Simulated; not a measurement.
# Cu3P2: one candidate structure, part 2 of 3

Where does Cu3P2 go from the start given, Mg3P2 type (Pn-3m, No. 224)?

DFT PBE, scalar-relativistic, plane waves, PAW. The steps go on from the part before.

## 3. Rough relaxation on the coarse mesh

File input.yaml:

```yaml
crystal:
  lattice:
    - [5.5073406312, 0.0, 0.0]
    - [0.0, 5.5073406312, 0.0]
    - [0.0, 0.0, 5.5073406312]
  atoms:
    - { symbol: Cu, position: [0.0, 0.5, 0.5] }
    - { symbol: Cu, position: [0.0, 0.5, 0.0] }
    - { symbol: Cu, position: [0.5, 0.0, 0.5] }
    - { symbol: Cu, position: [0.0, 0.0, 0.5] }
    - { symbol: Cu, position: [0.5, 0.0, 0.0] }
    - { symbol: Cu, position: [0.5, 0.5, 0.0] }
    - { symbol: P, position: [0.25, 0.25, 0.25] }
    - { symbol: P, position: [0.25, 0.75, 0.75] }
    - { symbol: P, position: [0.75, 0.75, 0.25] }
    - { symbol: P, position: [0.75, 0.25, 0.75] }
basis:
  ecutwfc: 420
kpoints:
  mp_grid: { grid: [4, 4, 4] }
hamiltonian:
  xc: pbe
scf:
  occupations: { method: gaussian, width: 0.1 }
  lower_state_search: "off"
output:
  forces: true
  stress: true
  eigenvalues: true
relax:
  adjacent_minimum: "off"
  f_tol: 0.04
  max_steps: 70
  cell: { stress_tol: 0.4 }
```

Run with:

```console
dft run input.yaml --threads 1 --pin off --max-ram 2560MiB --backend cpu --events-out ev --progress --plain --runs-dir out
```

The log of the run:

```text
Warning: RAYON_NUM_THREADS=1 ignored (pool sized by the plan → 1); use --threads N
Engine: dft, x86_64-unknown-linux-gnu
Pseudopotentials: kind: paw
Pseudopotential: Cu, paw, valence charge 19, recommended cutoff 420 eV (normal), Cu.paw
Pseudopotential: P, paw, valence charge 5, recommended cutoff 420 eV (normal), P.paw
Functional definition: PBE
  parameter kappa = 0.804
  parameter beta = 0.06672455060314922
  exchange = pbe_x(kappa = kappa, mu = beta*pi^2/3)
  correlation = pbe_c(beta = beta)
Crystal: 10 atoms, lattice volume = 167.042 Å³
Basis set: ecut = 420 eV, 3239 PW (Γ), exchange–correlation on 80×80×80 points (8 copies of the dense FFT grid, shifted against one another)
Bands: 81, of which v1, the nominal top of the filled ones, is band 67 counted from 1 (66 counted from 0)
Symmetry: 48 space group operations
Space group: Pn-3m (ITA 224), of the structure as read, at distance tolerance 5.5e-5 Å
k-points: 10 of 64
Non-local potential: Cu, projectors of the file, l = 0: 3, l = 1: 2, l = 2: 3, l = 3: 1
Non-local potential: P, projectors of the file, l = 0: 2, l = 1: 2, l = 2: 2
PAW form: soft (Blöchl's): semilocal exchange-correlation on the pseudo side does not see the compensation charge
PAW one-centre angular grid: Cu, 590 points (default); XC on 64 Gauss nodes
PAW one-centre angular grid: P, 110 points (default); XC on 64 Gauss nodes
Initial density: superposition of atomic densities (neutral atoms: chi_scale 0, normalization atom), corrected by the library's trained network
Initial wavefunctions: pseudopotential atomic-orbital guess
Functional: x = pbe(κ = 0.804, μ = 0.2195149727645171), c = pbe(β = 0.06672455060314922)
SCF iter   1: F=—  HF=-42772.876400 eV  |F-HF|=—  |Δ(HF+E_count)|=         —  Δρ=1.02e-3  dr2=7.34e-4  ethr=1.77e-3  ⟨swp⟩=6.3  Hψ=3243  notcnv=0  defer=14
preconditioner: auto → LDOS  [metal: Δε(μ)=0.085 eV  Ē_g=8.014 eV  σ=0.100 eV  W_gap=0.43  n_scr=56 (ndim 8)  ℏωp=26.6 eV  f_vac=0.065  D(μ)=3.08/eV (n_scr^D=18)  β→1.0]
SCF iter   2: F=—  HF=-42772.878818 eV  |F-HF|=—  |Δ(HF+E_count)|=   2.42e-3  Δρ=2.50e-4  dr2=6.72e-5  ethr=5.48e-7  ⟨swp⟩=3.1  Hψ=1962  notcnv=0  defer=22
SCF iter   3: F=—  HF=-42772.878898 eV  |F-HF|=—  |Δ(HF+E_count)|=   8.07e-5  Δρ=1.32e-4  dr2=1.50e-5  ethr=5.02e-8  ⟨swp⟩=2.0  Hψ=1162  notcnv=0  defer=22
SCF iter   4: F=—  HF=-42772.878901 eV  |F-HF|=—  |Δ(HF+E_count)|=   2.85e-6  Δρ=1.60e-4  dr2=2.58e-5  ethr=1.12e-8  ⟨swp⟩=2.0  Hψ=1402  notcnv=0  defer=22
SCF iter   5: F=—  HF=-42772.878896 eV  |F-HF|=—  |Δ(HF+E_count)|=   5.32e-6  Δρ=6.24e-5  dr2=3.77e-6  ethr=1.12e-8  ⟨swp⟩=2.0  Hψ=987  notcnv=0  defer=22
SCF iter   6: F=-42772.878895 eV  HF=-42772.878895 eV  |F-HF|=5.13e-8  |Δ(HF+E_count)|=   9.63e-7  Δρ=5.63e-6  dr2=3.07e-8  ethr=7.46e-11  ⟨swp⟩=9.8  Hψ=4417  notcnv=0
SCF 1 converged in 6 iterations: F = -42772.878895 eV  dr2 = 3.07e-8
relax step   1: F+E_penalty+E_count = -42772.87889493 eV  Δ(F+E_penalty+E_count) = +0.000e0 eV  max|allowed force component| = 1.064e-17 eV/Å  Δτ_max = 0.0000 Å  P = -6.004 GPa  Ω = 167.042 Å³  (6 SCF iters, dr2 threshold 1.00e-7 eV, accepted)
Crystal: 10 atoms, lattice volume = 161.085 Å³
Basis set: ecut = 420 eV, 3119 PW (Γ), exchange–correlation on 80×80×80 points (8 copies of the dense FFT grid, shifted against one another)
Initial density: handed on by an earlier stage of this run
Initial wavefunctions: those handed on with the density
iter 1 solved again at ethr=1.55e-4 eV; its pass at ethr=3.10e-3 eV (dr2=2.07e-1 eV) is discarded
SCF iter   1: F=—  HF=-42773.087008 eV  |F-HF|=—  |Δ(HF+E_count)|=         —  Δρ=1.31e-2  dr2=2.10e-1  ethr=1.55e-4  ⟨swp⟩=1.9  Hψ=3279  notcnv=0
preconditioner: auto → LDOS  [insulator: Δε(μ)=0.118 eV  Ē_g=8.144 eV  σ=0.100 eV  W_gap=0.60  n_scr=56 (ndim 8)  ℏωp=27.1 eV  f_vac=0.054  D(μ)=3.72/eV (n_scr^D=26)  ε∞_Penn≈12.1  β→1.0]
SCF iter   2: F=—  HF=-42773.101105 eV  |F-HF|=—  |Δ(HF+E_count)|=   1.41e-2  Δρ=1.55e-2  dr2=2.08e-1  ethr=1.55e-4  ⟨swp⟩=3.0  Hψ=1620  notcnv=0
SCF iter   3: F=—  HF=-42773.053316 eV  |F-HF|=—  |Δ(HF+E_count)|=   4.78e-2  Δρ=3.37e-3  dr2=8.83e-3  ethr=1.55e-4  ⟨swp⟩=2.0  Hψ=1280  notcnv=0  defer=52
SCF iter   4: F=—  HF=-42773.051525 eV  |F-HF|=—  |Δ(HF+E_count)|=   1.79e-3  Δρ=2.94e-4  dr2=6.68e-5  ethr=6.59e-6  ⟨swp⟩=2.0  Hψ=1129  notcnv=0  defer=52
SCF iter   5: F=—  HF=-42773.051607 eV  |F-HF|=—  |Δ(HF+E_count)|=   8.16e-5  Δρ=9.43e-5  dr2=8.00e-6  ethr=4.99e-8  ⟨swp⟩=2.2  Hψ=1158  notcnv=0  defer=52
SCF iter   6: F=-42773.051606 eV  HF=-42773.051606 eV  |F-HF|=5.62e-9  |Δ(HF+E_count)|=   1.95e-7  Δρ=7.35e-6  dr2=5.94e-8  ethr=7.46e-10  ⟨swp⟩=9.6  Hψ=3969  notcnv=0
SCF 2 converged in 6 iterations: F = -42773.051606 eV  dr2 = 5.94e-8
relax step   2: F+E_penalty+E_count = -42773.05160639 eV  Δ(F+E_penalty+E_count) = -1.727e-1 eV  max|allowed force component| = 3.932e-17 eV/Å  Δτ_max = 0.0000 Å  P = -3.056 GPa  Ω = 161.085 Å³  energy of the carried Pulay correction = +2.272e-3 eV  (6 SCF iters, dr2 threshold 1.00e-6 eV, accepted)
Crystal: 10 atoms, lattice volume = 155.343 Å³
Basis set: ecut = 420 eV, 2969 PW (Γ), exchange–correlation on 80×80×80 points (8 copies of the dense FFT grid, shifted against one another)
iter 1 solved again at ethr=1.55e-4 eV; its pass at ethr=3.10e-3 eV (dr2=2.07e-1 eV) is discarded
SCF iter   1: F=—  HF=-42773.138602 eV  |F-HF|=—  |Δ(HF+E_count)|=         —  Δρ=1.33e-2  dr2=2.09e-1  ethr=1.55e-4  ⟨swp⟩=2.0  Hψ=3296  notcnv=0
preconditioner: auto → LDOS  [metal: Δε(μ)=0.081 eV  Ē_g=8.362 eV  σ=0.100 eV  W_gap=0.43  n_scr=56 (ndim 8)  ℏωp=27.6 eV  f_vac=0.047  D(μ)=4.02/eV (n_scr^D=26)  β→1.0]
SCF iter   2: F=—  HF=-42773.143628 eV  |F-HF|=—  |Δ(HF+E_count)|=   5.03e-3  Δρ=1.42e-2  dr2=1.65e-1  ethr=1.55e-4  ⟨swp⟩=2.4  Hψ=1452  notcnv=0
SCF iter   3: F=—  HF=-42773.102898 eV  |F-HF|=—  |Δ(HF+E_count)|=   4.07e-2  Δρ=2.20e-3  dr2=3.81e-3  ethr=1.23e-4  ⟨swp⟩=2.0  Hψ=1294  notcnv=0  defer=56
SCF iter   4: F=—  HF=-42773.102297 eV  |F-HF|=—  |Δ(HF+E_count)|=   6.01e-4  Δρ=3.23e-4  dr2=7.94e-5  ethr=2.84e-6  ⟨swp⟩=2.0  Hψ=1161  notcnv=0  defer=56
SCF iter   5: F=—  HF=-42773.102374 eV  |F-HF|=—  |Δ(HF+E_count)|=   7.71e-5  Δρ=1.01e-4  dr2=7.91e-6  ethr=5.92e-8  ⟨swp⟩=2.0  Hψ=1083  notcnv=0  defer=56
SCF iter   6: F=-42773.102374 eV  HF=-42773.102374 eV  |F-HF|=1.62e-8  |Δ(HF+E_count)|=   1.73e-7  Δρ=8.22e-6  dr2=6.34e-8  ethr=7.46e-10  ⟨swp⟩=9.5  Hψ=4004  notcnv=0
SCF 3 converged in 6 iterations: F = -42773.102374 eV  dr2 = 6.34e-8
relax step   3: F+E_penalty+E_count = -42773.10237410 eV  Δ(F+E_penalty+E_count) = -5.077e-2 eV  max|allowed force component| = 3.504e-17 eV/Å  Δτ_max = 0.0000 Å  P = +0.477 GPa  Ω = 155.343 Å³  energy of the carried Pulay correction = +4.543e-3 eV  (6 SCF iters, dr2 threshold 1.00e-6 eV, accepted)
Crystal: 10 atoms, lattice volume = 156.094 Å³
iter 1 solved again at ethr=3.16e-6 eV; its pass at ethr=3.10e-3 eV (dr2=4.23e-3 eV) is discarded
SCF iter   1: F=—  HF=-42773.103741 eV  |F-HF|=—  |Δ(HF+E_count)|=         —  Δρ=1.78e-3  dr2=3.79e-3  ethr=3.16e-6  ⟨swp⟩=2.2  Hψ=2555  notcnv=0
preconditioner: auto → LDOS  [metal: Δε(μ)=0.088 eV  Ē_g=8.424 eV  σ=0.100 eV  W_gap=0.47  n_scr=56 (ndim 8)  ℏωp=27.6 eV  f_vac=0.051  D(μ)=3.83/eV (n_scr^D=26)  β→1.0]
SCF iter   2: F=—  HF=-42773.103900 eV  |F-HF|=—  |Δ(HF+E_count)|=   1.59e-4  Δρ=2.05e-3  dr2=3.51e-3  ethr=2.83e-6  ⟨swp⟩=2.4  Hψ=1308  notcnv=0
SCF iter   3: F=—  HF=-42773.103093 eV  |F-HF|=—  |Δ(HF+E_count)|=   8.07e-4  Δρ=3.69e-4  dr2=1.02e-4  ethr=2.62e-6  ⟨swp⟩=2.0  Hψ=1065  notcnv=0
SCF iter   4: F=—  HF=-42773.103113 eV  |F-HF|=—  |Δ(HF+E_count)|=   2.07e-5  Δρ=4.47e-5  dr2=1.55e-6  ethr=7.64e-8  ⟨swp⟩=2.0  Hψ=1219  notcnv=0
SCF iter   5: F=-42773.103114 eV  HF=-42773.103114 eV  |F-HF|=8.10e-8  |Δ(HF+E_count)|=   6.33e-7  Δρ=1.24e-5  dr2=1.21e-7  ethr=4.24e-10  ⟨swp⟩=6.7  Hψ=3488  notcnv=0
SCF 4 converged in 5 iterations: F = -42773.103114 eV  dr2 = 1.21e-7
relax step   4: F+E_penalty+E_count = -42773.10311400 eV  Δ(F+E_penalty+E_count) = -7.399e-4 eV  max|allowed force component| = 1.399e-17 eV/Å  Δτ_max = 0.0000 Å  P = -0.030 GPa  Ω = 156.094 Å³  energy of the carried Pulay correction = +4.241e-3 eV  (5 SCF iters, dr2 threshold 5.68e-7 eV, accepted)
Basis set: ecut = 420 eV, 2969 PW (Γ), exchange–correlation on 72×72×72 points (8 copies of the dense FFT grid, shifted against one another)
Initial wavefunctions: pseudopotential atomic-orbital guess (no wavefunctions were taken with the density)
iter 1 solved again at ethr=1.59e-7 eV; its pass at ethr=3.10e-3 eV (dr2=2.13e-4 eV) is discarded
SCF iter   1: F=—  HF=-42773.098436 eV  |F-HF|=—  |Δ(HF+E_count)|=         —  Δρ=1.28e-4  dr2=4.37e-6  ethr=1.59e-7  ⟨swp⟩=3.8  Hψ=5331  notcnv=0
preconditioner: auto → LDOS  [metal: Δε(μ)=0.088 eV  Ē_g=8.413 eV  σ=0.100 eV  W_gap=0.46  n_scr=56 (ndim 8)  ℏωp=27.6 eV  f_vac=0.049  D(μ)=3.85/eV (n_scr^D=26)  β→1.0]
SCF iter   2: F=—  HF=-42773.098332 eV  |F-HF|=—  |Δ(HF+E_count)|=   1.05e-4  Δρ=4.23e-4  dr2=1.78e-4  ethr=3.26e-9  ⟨swp⟩=3.0  Hψ=1735  notcnv=0
SCF iter   3: F=—  HF=-42773.098296 eV  |F-HF|=—  |Δ(HF+E_count)|=   3.52e-5  Δρ=9.46e-5  dr2=7.61e-6  ethr=3.26e-9  ⟨swp⟩=3.1  Hψ=1747  notcnv=0
SCF iter   4: F=—  HF=-42773.098294 eV  |F-HF|=—  |Δ(HF+E_count)|=   2.05e-6  Δρ=5.45e-5  dr2=2.72e-6  ethr=3.26e-9  ⟨swp⟩=2.0  Hψ=1477  notcnv=0
SCF iter   5: F=—  HF=-42773.098294 eV  |F-HF|=—  |Δ(HF+E_count)|=   4.89e-7  Δρ=2.45e-5  dr2=5.55e-7  ethr=2.03e-9  ⟨swp⟩=2.5  Hψ=1077  notcnv=0
SCF iter   6: F=—  HF=-42773.098294 eV  |F-HF|=—  |Δ(HF+E_count)|=   1.21e-7  Δρ=5.55e-6  dr2=2.87e-8  ethr=4.14e-10  ⟨swp⟩=2.0  Hψ=1034  notcnv=0
SCF iter   7: F=-42773.098294 eV  HF=-42773.098294 eV  |F-HF|=3.27e-10  |Δ(HF+E_count)|=   6.02e-9  Δρ=5.19e-7  dr2=2.66e-10  ethr=4.78e-12  ⟨swp⟩=6.9  Hψ=3784  notcnv=0
SCF 5 converged in 7 iterations: F = -42773.098294 eV  dr2 = 2.66e-10
relax step   5: F+E_penalty+E_count = -42773.09829372 eV  Δ(F+E_penalty+E_count) = +4.820e-3 eV  max|allowed force component| = 1.203e-17 eV/Å  Δτ_max = 0.0000 Å  P = -0.014 GPa  Ω = 156.094 Å³  stress off target by 1.36e-2 GPa  SCF on the basis re-selected at this cell (its energy is not comparable with the rows above)  (7 SCF iters)
basis re-selected at this cell: Δ(F+E_penalty+E_count) = +4.820e-3 eV, ΔP = +0.016 GPa vs the last step (what re-selecting the basis moved, of the pressure what is left beyond the Pulay correction that the steps carried, after the strain that the cell walked since its last selection, with what the two solves' SCF thresholds leave and, on support functions, any second-order correction that the steps lacked; it is no measure of the basis error at this ecutwfc). The dense FFT grid was sized anew with the basis: this SCF ran on 36×36×36 points, the steps before it on 40×40×40, so part of this shift can come from that change (see relax.cell in the input reference). This SCF's stress stands 1.36e-2 GPa from its target on what of the cell is left free (relax.cell.stress_tol is 4.00e-1 GPa) and its largest allowed force component is 1.20e-17 eV/Å (relax.f_tol is 4.00e-2 eV/Å): within both
SCF converged after 7 iterations
Free energy (F): -42773.098294 eV
Harris-Foulkes:  -42773.098294 eV  (|F-HF|=3.27e-10)
Internal energy: -42773.079063 eV  (E = F + TS)
E sigma→0 (E₀):  -42773.088678 eV
Entropy (-TS):   -0.019231 eV (-1.923 meV/atom)
Fermi energy:    10.622642 eV
--- Per-component energies (eV) ---
  E_band       = -2805.105823
  E_kinetic    = 2075.831262
  E_local      = -32275.237387  (includes V_loc(G=0)·N_el)
  E_nonlocal   = 2467.169740
  E_hartree    = 14295.384847
  E_xc         = -782.550871
  E_vxc        = -935.618449  (∫ρ·V_xc dr)
  E_paw        = -12247.531515  (= ΣΔE_a)
  E_vpaw       = -2728.026547  (= ΣTr[D̂ρ^β])
  E_aug_tail   = 0.001981  (compensation charges beyond the density's cutoff)
  E_ewald      = -16306.147118
  E_smearing   = -0.019231  (= −TS)
  E_closure    = 0.000000  (closes the sum)
  Σ components = -42773.098294   (vs F -42773.098294, Δ=0.00e0)
--- Forces (eV/Å), atoms counted from 1 ---
  atom   1  Cu    -0.00000000     0.00000000     0.00000000
  atom   2  Cu     0.00000000     0.00000000    -0.00000000
  atom   3  Cu    -0.00000000    -0.00000000     0.00000000
  atom   4  Cu     0.00000000     0.00000000     0.00000000
  atom   5  Cu     0.00000000    -0.00000000    -0.00000000
  atom   6  Cu    -0.00000000     0.00000000     0.00000000
  atom   7  P      0.00000000     0.00000000     0.00000000
  atom   8  P      0.00000000     0.00000000     0.00000000
  atom   9  P      0.00000000     0.00000000     0.00000000
  atom  10  P      0.00000000     0.00000000    -0.00000000
  max |Σ_I F_I| component: 4.63e-18 eV/Å
--- Stress (GPa, compression-positive) ---
       -0.013602       0.000000       0.000000
        0.000000      -0.013602      -0.000000
        0.000000      -0.000000      -0.013602
  P = ⅓ Tr σ = -0.0136 GPa (-0.136 kbar)
--- Band table (eV; the first three rows and the last of 10) ---
  k-point 0: bands = ["-102.3606", "-102.3595", "-102.3595", "-102.3574", "-102.3574", "-102.3563", "-59.7411", "-59.7411", "-59.7411", "-59.7403", "-59.7403", "-59.7403", "-59.7358", "-59.7358", "-59.7358", "-59.7350", "-59.7350", "-59.7350", "-59.7097", "-59.7097", "-59.7097", "-59.7096", "-59.7096", "-59.7096", "-1.8213", "0.3066", "0.3066", "0.3066", "3.8083", "3.8083", "5.5136", "5.7628", "5.7628", "5.7628", "6.4463", "6.4463", "6.4463", "6.4919", "6.4919", "6.7559", "7.0211", "7.0956", "7.0956", "7.0956", "7.5554", "7.5554", "7.5554", "7.6188", "7.6188", "7.6188", "7.6796", "7.6796", "7.8040", "7.8040", "7.8747", "7.8747", "7.8747", "8.5074", "8.6551", "8.6551", "8.6551", "8.7873", "8.7873", "9.3068", "9.3068", "9.3068", "9.5835", "12.6936", "12.6936", "12.6936", "12.9564", "12.9564", "13.7089", "13.7089", "13.7089", "13.7315", "15.8767", "15.8767", "15.8767", "16.2187", "21.5911"]
  k-point 1: bands = ["-102.3604", "-102.3596", "-102.3592", "-102.3577", "-102.3573", "-102.3565", "-59.7409", "-59.7409", "-59.7403", "-59.7403", "-59.7378", "-59.7359", "-59.7358", "-59.7358", "-59.7358", "-59.7352", "-59.7352", "-59.7339", "-59.7142", "-59.7141", "-59.7098", "-59.7098", "-59.7096", "-59.7096", "-1.5923", "-0.1406", "0.3140", "0.3140", "4.1021", "4.1737", "5.5067", "5.7018", "5.8444", "5.8444", "5.8718", "6.3406", "6.3406", "6.5975", "6.7236", "6.7847", "6.9173", "7.0519", "7.2405", "7.2405", "7.3543", "7.3543", "7.4007", "7.5268", "7.6966", "7.6966", "7.6997", "7.7365", "7.7789", "7.8155", "7.8155", "7.8448", "7.8730", "7.9310", "8.4650", "8.4650", "8.7959", "8.8089", "8.8735", "9.2384", "9.6013", "9.6013", "9.7268", "11.6310", "11.8592", "11.8592", "13.4081", "14.0750", "14.2177", "14.7874", "14.7874", "14.9008", "15.3512", "16.7287", "16.7287", "16.9220", "19.5834"]
  k-point 2: bands = ["-102.3600", "-102.3600", "-102.3585", "-102.3585", "-102.3570", "-102.3570", "-59.7406", "-59.7406", "-59.7405", "-59.7405", "-59.7361", "-59.7361", "-59.7357", "-59.7357", "-59.7355", "-59.7355", "-59.7250", "-59.7250", "-59.7247", "-59.7247", "-59.7098", "-59.7098", "-59.7096", "-59.7096", "-0.9599", "-0.9599", "0.3214", "0.3214", "4.8825", "4.8825", "4.9033", "4.9033", "6.0018", "6.0018", "6.1592", "6.1592", "6.2110", "6.2110", "6.8118", "6.8118", "6.9357", "6.9357", "7.2344", "7.2344", "7.4858", "7.4858", "7.5220", "7.5220", "7.5609", "7.5609", "7.7158", "7.7158", "7.7383", "7.7383", "7.7748", "7.7748", "7.8610", "7.8610", "8.0730", "8.0730", "8.8148", "8.8148", "9.1130", "9.1130", "10.4357", "10.4357", "10.5474", "10.5474", "10.6667", "10.6667", "14.1882", "14.1882", "15.3051", "15.3051", "16.6571", "16.6571", "16.8720", "16.8720", "17.5285", "17.5285", "18.0813"]
  k-point 9: bands = ["-102.3585", "-102.3585", "-102.3585", "-102.3585", "-102.3585", "-102.3585", "-59.7362", "-59.7358", "-59.7357", "-59.7357", "-59.7356", "-59.7356", "-59.7253", "-59.7253", "-59.7253", "-59.7251", "-59.7251", "-59.7251", "-59.7250", "-59.7250", "-59.7250", "-59.7249", "-59.7249", "-59.7249", "-0.3426", "-0.3426", "-0.3426", "0.0194", "4.1395", "4.1395", "4.1395", "5.8852", "5.8852", "5.8852", "5.9911", "6.2106", "6.2106", "6.7854", "6.7854", "6.7854", "7.1914", "7.1914", "7.1914", "7.3867", "7.3867", "7.3867", "7.4031", "7.4031", "7.4729", "7.4729", "7.4729", "7.5449", "7.5449", "7.5449", "7.6232", "7.6232", "7.6232", "7.6694", "7.7487", "7.7487", "7.7487", "8.1886", "11.2211", "11.2211", "11.6034", "11.6034", "11.6034", "11.6243", "11.6243", "11.6243", "13.4409", "13.4409", "13.4409", "15.7103", "15.7103", "15.8553", "15.8553", "15.8553", "16.2929", "17.7516", "17.7516"]
--- Relaxed structure (4 steps of the walk, 4 accepted, 1 SCFs on fresh bases) ---
  F+E_penalty+E_count = -42773.09829372 eV   max|allowed force component| = 1.203e-17 eV/Å   (the final SCF, on the basis selected at the relaxed cell)
  cell:  # Å, volume = 156.0938 Å³
    - [5.384291516208855, 2.1666711874356403e-34, 2.5679065925163143e-34]
    - [-8.104955182629619e-34, 5.384291516208855, 0.0]
    - [3.851859888774472e-34, 0.0, 5.384291516208855]
  atoms:
    - { symbol: Cu, position: [-2.998925296211923e-34, 0.5, 0.5] }
    - { symbol: Cu, position: [7.1666214052443e-35, 0.5, 2.3382929392770053e-35] }
    - { symbol: Cu, position: [0.5, 9.268705890745936e-35, 0.5] }
    - { symbol: Cu, position: [4.68956311408673e-35, 8.83157795701225e-35, 0.5] }
    - { symbol: Cu, position: [0.5, -1.6886115477653103e-34, 2.5204295783327084e-35] }
    - { symbol: Cu, position: [0.5, 0.5, 2.4840022505215665e-35] }
    - { symbol: P, position: [0.25, 0.25, 0.25] }
    - { symbol: P, position: [0.25, 0.7499999999999999, 0.7499999999999999] }
    - { symbol: P, position: [0.7499999999999999, 0.7499999999999999, 0.25] }
    - { symbol: P, position: [0.7499999999999999, 0.25, 0.7499999999999999] }
```

Run time: 50 s. Hardware: 1 thread of Intel Xeon 6975P-C (Granite Rapids), shared host; peak memory 0.5 GiB.

Step by step:

```csv
step,E - E(step 1) (eV/cell),largest force component (eV/Å),pressure (GPa),volume (Å³)
1,0.0000,0.0000,-6.00,167.04
2,-0.1727,0.0000,-3.06,161.09
3,-0.2235,0.0000,0.48,155.34
4,-0.2242,0.0000,-0.03,156.09
5,-0.2194,0.0000,-0.01,156.09
```

Step 1 is the start. Step 5 repeats the geometry before it on a plane-wave basis chosen anew for that cell, so its energy need not be comparable with the rows above.

|  | before | after | change |
| --- | --- | --- | --- |
| a (Å) | 5.507 | 5.384 | -2.2 % |
| b (Å) | 5.507 | 5.384 | -2.2 % |
| c (Å) | 5.507 | 5.384 | -2.2 % |
| volume (Å³/atom) | 16.70 | 15.61 | -6.6 % |
| shortest distance (Å) | 2.385 | 2.331 | -2.2 % |
| space group (0.01 Å) | Pn-3m | Pn-3m | same |

Forces and stress were held to the start's 48 operations: a distortion of lower symmetry was not tested.

[end of part 2 of 3]
